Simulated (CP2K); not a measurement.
# C3H12AlN (SMILES C[N+](C)(C)[AlH3-]): GFN1-xTB

What is the vertical singlet–triplet gap of C3H12AlN at GFN1-xTB? 

The calculation is run with CP2K 2026.2.

6 further runs of the same task are left out: 3 that didn't finish, 3 set aside as unsound or not needed.

## 1. The structure to begin with

C3H12AlN has 17 atoms, charge 0, and is taken as a singlet. SMILES: `C[N+](C)(C)[AlH3-]`. The shape is that of a PBE0-D4/def2-TZVP optimisation.

Bond lengths: C1–N2 1.467 Å, N2–C3 1.467 Å, N2–C4 1.467 Å, N2–Al5 2.053 Å, C1–H6 1.090 Å, C1–H7 1.096 Å, C1–H8 1.090 Å, C3–H9 1.090 Å, C3–H10 1.090 Å, C3–H11 1.096 Å, C4–H12 1.090 Å, C4–H13 1.096 Å, C4–H14 1.090 Å, Al5–H15 1.606 Å, Al5–H16 1.606 Å, Al5–H17 1.606 Å. Some angles: C1–N2–C3 110.1°, C1–N2–C4 110.1°, C1–N2–Al5 108.8°, C3–N2–C4 110.1°, C3–N2–Al5 108.8°, C4–N2–Al5 108.8°, N2–C1–H6 109.2°, N2–C1–H7 110.6°, N2–C1–H8 109.2°, N2–C3–H9 109.2°.

## 2. The energy at GFN1-xTB

File molecule.xyz:

```xyz
17

C     -0.410030     0.333490    -1.422360
N      0.091540    -0.040900    -0.095470
C      1.374430     0.621560     0.164800
C      0.248370    -1.496930    -0.007280
Al    -1.266110     0.565730     1.320390
H     -0.544290     1.414480    -1.463590
H      0.293440     0.022320    -2.203250
H     -1.374660    -0.145770    -1.589950
H      1.721230     0.353090     1.162760
H      1.236220     1.701960     0.121050
H      2.123090     0.318450    -0.576240
H      0.596680    -1.760740     0.991400
H      0.969260    -1.853650    -0.751970
H     -0.717070    -1.973220    -0.178530
H     -1.270920     2.146180     1.036030
H     -2.552060    -0.268800     0.842230
H     -0.519120     0.062750     2.649950
```

File mol.inp:

```
&FORCE_EVAL
 METHOD QUICKSTEP
 &DFT
  &QS
   METHOD XTB
   EPS_DEFAULT 1.0E-10
   &XTB
    GFN_TYPE 1
    CHECK_ATOMIC_CHARGES F
   &END XTB
  &END QS
  &POISSON
   PERIODIC NONE
   POISSON_SOLVER ANALYTIC
  &END POISSON
  &SCF
   SCF_GUESS ATOMIC
   EPS_SCF 1.0E-07
   MAX_SCF 50
   &OT
    MINIMIZER DIIS
    PRECONDITIONER FULL_ALL
   &END OT
   &OUTER_SCF
    EPS_SCF 1.0E-07
    MAX_SCF 10
   &END OUTER_SCF
  &END SCF
  &PRINT
   &MOMENTS
    PERIODIC F
    REFERENCE COM
    MAX_MOMENT 1
   &END MOMENTS
   &MO_CUBES
    NLUMO 5
    NHOMO -1
    WRITE_CUBE F
   &END MO_CUBES
   &HIRSHFELD OFF
   &END HIRSHFELD
  &END PRINT
 &END DFT
 &SUBSYS
  &CELL
   ABC 12.7 12.1 12.9
   PERIODIC NONE
  &END CELL
  &TOPOLOGY
   COORD_FILE_NAME molecule.xyz
   COORD_FILE_FORMAT XYZ
   &CENTER_COORDINATES
   &END CENTER_COORDINATES
  &END TOPOLOGY
 &END SUBSYS
&END FORCE_EVAL
&GLOBAL
 PROJECT mol
 RUN_TYPE ENERGY
 PRINT_LEVEL MEDIUM
&END GLOBAL
```

Launch:

```bash
$ OMP_NUM_THREADS=1 cp2k.psmp mol.inp > mol.out
```

Standard output:

```text
CP2K| version string:                                       CP2K version 2026.2
 CP2K| Input file name                                                   mol.inp

 GLOBAL| Basis set file name                                           BASIS_SET
 GLOBAL| Potential file name                                           POTENTIAL
 GLOBAL| Coordinate file name                                       molecule.xyz
 GLOBAL| Method name                                                        CP2K
 GLOBAL| Project name                                                        mol
 GLOBAL| Run type                                                         ENERGY
 GLOBAL| FFT library                                                       FFTW3
 GLOBAL| Diagonalization library                                       ScaLAPACK
 GLOBAL| Global print level                                               MEDIUM
 GLOBAL| Total number of message passing processes                             1
 GLOBAL| Number of threads for this process                                    1
 GLOBAL| CPU model name                                                  UNKNOWN

 CELL| Volume [angstrom^3]:                                          1982.343000
 CELL| Vector a [angstrom]:      12.700     0.000     0.000   |a| =    12.700000
 CELL| Vector b [angstrom]:       0.000    12.100     0.000   |b| =    12.100000
 CELL| Vector c [angstrom]:       0.000     0.000    12.900   |c| =    12.900000
 CELL| Angle (b,c), alpha [degree]:                                    90.000000
 CELL| Angle (a,c), beta  [degree]:                                    90.000000
 CELL| Angle (a,b), gamma [degree]:                                    90.000000
 CELL| Numerically orthorhombic:                                             YES
 CELL| Periodicity                                                          NONE

 GENERATE|  Preliminary Number of Bonds generated:                             0
 GENERATE|  Achieved consistency in connectivity generation.

 xTB| Parameter file                                             xTB1_parameters
 xTB| Basis expansion STO-NG                                                   6
 xTB| Basis expansion STO-NG for Hydrogen                                      4
 xTB| Repulsive pair potential accuracy                               0.1000E-09
 xTB| Repulsive enhancement factor                                      0.000000
 xTB| Halogen interaction potential                                            T
 xTB| Halogen interaction potential cutoff radius                         20.000
 xTB| Nonbonded interactions                                                   F
 xTB| vdW potential type:                                              DFTD3(BJ)
 xTB| D3 Dispersion: Parameter                                         dftd3.dat
 xTB| Huckel constants ks kp kd                        1.850     2.250     2.000
 xTB| Huckel constants ksp k2sh                                  2.080     2.850
 xTB| Mataga-Nishimoto exponent                                            2.000
 xTB| Repulsion potential exponent                                         1.500
 xTB| Coordination number scaling kcn(s) kcn(p) kc     0.006    -0.003    -0.005
 xTB| Electronegativity scaling                                           -0.007
 xTB| Halogen potential scaling kxr kx2                          1.300     0.440
 xTB| SCC mixer:                                                       AUTO
 xTB| tblite accuracy:                                                 1.000E+00
 xTB| tblite SCC mixer damping:                                            0.400
 xTB| tblite SCC mixer iterations:                                           250
 xTB| tblite SCC mixer memory:                                               250
 xTB| tblite SCC mixer solver:                                         GVD
 xTB| tblite SCC mixer omega0:                                         1.000E-02
 xTB| tblite SCC mixer min weight:                                     1.000E+00
 xTB| tblite SCC mixer max weight:                                     1.000E+05
 xTB| tblite SCC mixer weight factor:                                  1.000E-02

 vdW POTENTIAL|                                                   Pair Potential
 vdW POTENTIAL|          DFT-D3 (Version 3.1)
 vdW POTENTIAL|          Potential Form: S. Grimme et al, JCP 132: 154104 (2010)
 vdW POTENTIAL|          BJ Damping: S. Grimme et al, JCC 32: 1456 (2011)
 vdW POTENTIAL|          Cutoff Radius [Bohr]:                             15.00
 vdW POTENTIAL|          s6 Scaling Factor:                               1.0000
 vdW POTENTIAL|          a1 Damping Factor:                               0.6300
 vdW POTENTIAL|          s8 Scaling Factor:                               2.4000
 vdW POTENTIAL|          a2 Damping Factor:                               5.0000
 vdW POTENTIAL|          Cutoff for CN calculation:                   0.1000E-05

 ATOMIC KIND INFORMATION

  1. Atomic kind: C                                     Number of atoms:       3

     Orbital Basis Set                                             Carbon_STO-6G

       Number of orbital shell sets:                                           2
       Number of orbital shells:                                               2
       Number of primitive Cartesian functions:                               12
       Number of Cartesian basis functions:                                    4
       Number of spherical basis functions:                                    4
       Norm type:                                                              2

[... 103 lines left out ...]
 POISSON| Solver                                                        ANALYTIC
 POISSON| Periodicity                                                       NONE

 Extrapolation method: initial_guess

 Number of electrons:                                                         32
 Number of occupied orbitals:                                                 16
 Number of molecular orbitals:                                                16

 Number of orbital functions:                                                 49
 Number of independent orbital functions:                                     49

 SCF WAVEFUNCTION OPTIMIZATION

  ----------------------------------- OT ---------------------------------------
  Minimizer      : DIIS                : direct inversion
                                         in the iterative subspace
                                         using   7 DIIS vectors
                                         safer DIIS on
  Preconditioner : FULL_ALL            : diagonalization, state selective
  Precond_solver : DEFAULT
  stepsize       :    0.15000000                  energy_gap     :    0.08000000
  eps_taylor     :   0.10000E-15                  max_taylor     :             4
  ----------------------------------- OT ---------------------------------------

  Step     Update method      Time    Convergence         Total energy    Change
  ------------------------------------------------------------------------------
     1 OT DIIS     0.15E+00    0.0     0.02799344       -17.2636479718 -1.73E+01
     2 OT DIIS     0.15E+00    0.0     0.01136143       -17.2934927685 -2.98E-02
     3 OT DIIS     0.15E+00    0.0     0.00141597       -17.2986999629 -5.21E-03
[... 5 lines of this table left out ...]
     9 OT DIIS     0.15E+00    0.0     0.00000005       -17.2988005777 -1.66E-11

  *** SCF run converged in     9 steps ***

  Core Hamiltonian energy:                                    -17.50002412420605
  Repulsive potential energy:                                   0.18488561439080
  Electronic energy:                                            0.02220464252863
  DFTB3 3rd order energy:                                       0.00073522811254
  Dispersion energy:                                           -0.00660193849591
  Correction for halogen bonding:                               0.00000000000000

  Total energy:                                               -17.29880057767000

  outer SCF iter =    1 RMS gradient =   0.49E-07 energy =        -17.2988005777
  outer SCF loop converged in   1 iterations or    9 steps

 MULLIKEN POPULATION ANALYSIS

  # Atom   Element   Kind        Atomic population                    Net charge
       1     C          1                 3.953396                      0.046604
       3     C          1                 3.953398                      0.046602
       4     C          1                 3.953399                      0.046601
[... 13 lines of this table left out ...]
      17     H          4                 1.174566                     -0.174566
 # Total charge                          32.000000                      0.000000

 TB_DIPOLE| Dipole type                                             non-periodic
 TB_DIPOLE| Ref. Point [Bohr]      12.01592480      11.44330794      12.17248081
 TB_DIPOLE| Moment [a.u.]           1.08810967      -0.48617424      -1.13476373
 TB_DIPOLE| Moment [Debye]          2.76569866      -1.23573154      -2.88428142
 TB_DIPOLE| Derivative [a.u.]       0.00000000       0.00000000       0.00000000

 -------------------------------------------------------------------------------
 ----                             MULTIGRID INFO                            ----
 -------------------------------------------------------------------------------
 total grid count     :          3422              cutoff [a.u.]            1.00

 PW_GRID| Information for grid number                                          2
 PW_GRID| Cutoff [a.u.]                                                      1.0
 PW_GRID| spherical cutoff:                                                   NO
 PW_GRID|   Bounds   1             -6       5                Points:          12
 PW_GRID|   Bounds   2             -6       5                Points:          12
 PW_GRID|   Bounds   3             -6       5                Points:          12
 PW_GRID| Volume element (a.u.^3)   7.742         Volume (a.u.^3)     13377.5138
 PW_GRID| Grid span                                                    FULLSPACE

 POISSON| Solver                                                        ANALYTIC
 POISSON| Periodicity                                                       NONE

  Eigenvalues of the occupied subspace spin            1
 ---------------------------------------------
      -0.79335012     -0.66004876     -0.66004317     -0.63090808
      -0.58532654     -0.57278311     -0.57278102     -0.53633309
      -0.53632158     -0.51603251     -0.50774053     -0.50773497
      -0.49215816     -0.43466161     -0.41150984     -0.41150646
 Fermi Energy [eV] :  -11.197660

 ENERGY| Total FORCE_EVAL ( QS ) energy [hartree]            -17.298800577669997

 MEMORY| Estimated peak process memory [MiB]                                 159

 -------------------------------------------------------------------------------
 ----                             MULTIGRID INFO                            ----
 -------------------------------------------------------------------------------
 total grid count     :         24785              cutoff [a.u.]            1.00

 -------------------------------------------------------------------------------
 -                                                                             -
 -                                T I M I N G                                  -
 -                                                                             -
 -------------------------------------------------------------------------------
 SUBROUTINE                       CALLS  ASD         SELF TIME        TOTAL TIME
                                MAXIMUM       AVERAGE  MAXIMUM  AVERAGE  MAXIMUM
 CP2K                                 1  1.0    0.005    0.005    0.154    0.154
 qs_energies                          1  2.0    0.000    0.000    0.092    0.092
 scf_env_do_scf                       1  3.0    0.000    0.000    0.075    0.075
 scf_env_do_scf_inner_loop            9  4.0    0.000    0.000    0.069    0.069
 qs_scf_new_mos                       9  5.0    0.000    0.000    0.063    0.063
 qs_scf_loop_do_ot                    9  6.0    0.000    0.000    0.063    0.063
 ot_scf_mini                          9  7.0    0.000    0.000    0.060    0.060
 dbcsr_multiply_generic             271 10.2    0.004    0.004    0.060    0.060
 qs_init_subsys                       1  2.0    0.002    0.002    0.055    0.055
 qs_dispersion_pairpot_init           1  3.0    0.047    0.047    0.047    0.047
 ot_mini                              9  8.0    0.000    0.000    0.044    0.044
 qs_ot_get_derivative                 9  9.0    0.000    0.000    0.036    0.036
 qs_ot_get_derivative_taylor          9 10.0    0.000    0.000    0.029    0.029
 make_m2s                           542 11.2    0.002    0.002    0.026    0.026
 multiply_cannon                    271 11.2    0.009    0.009    0.017    0.017
 -------------------------------------------------------------------------------

 -------------------------------------------------------------------------------
```

It took 0.34 s on 1 thread of Arm Neoverse V2, shared host; peak memory 0.15 GiB.

[end of part 1 of 2]
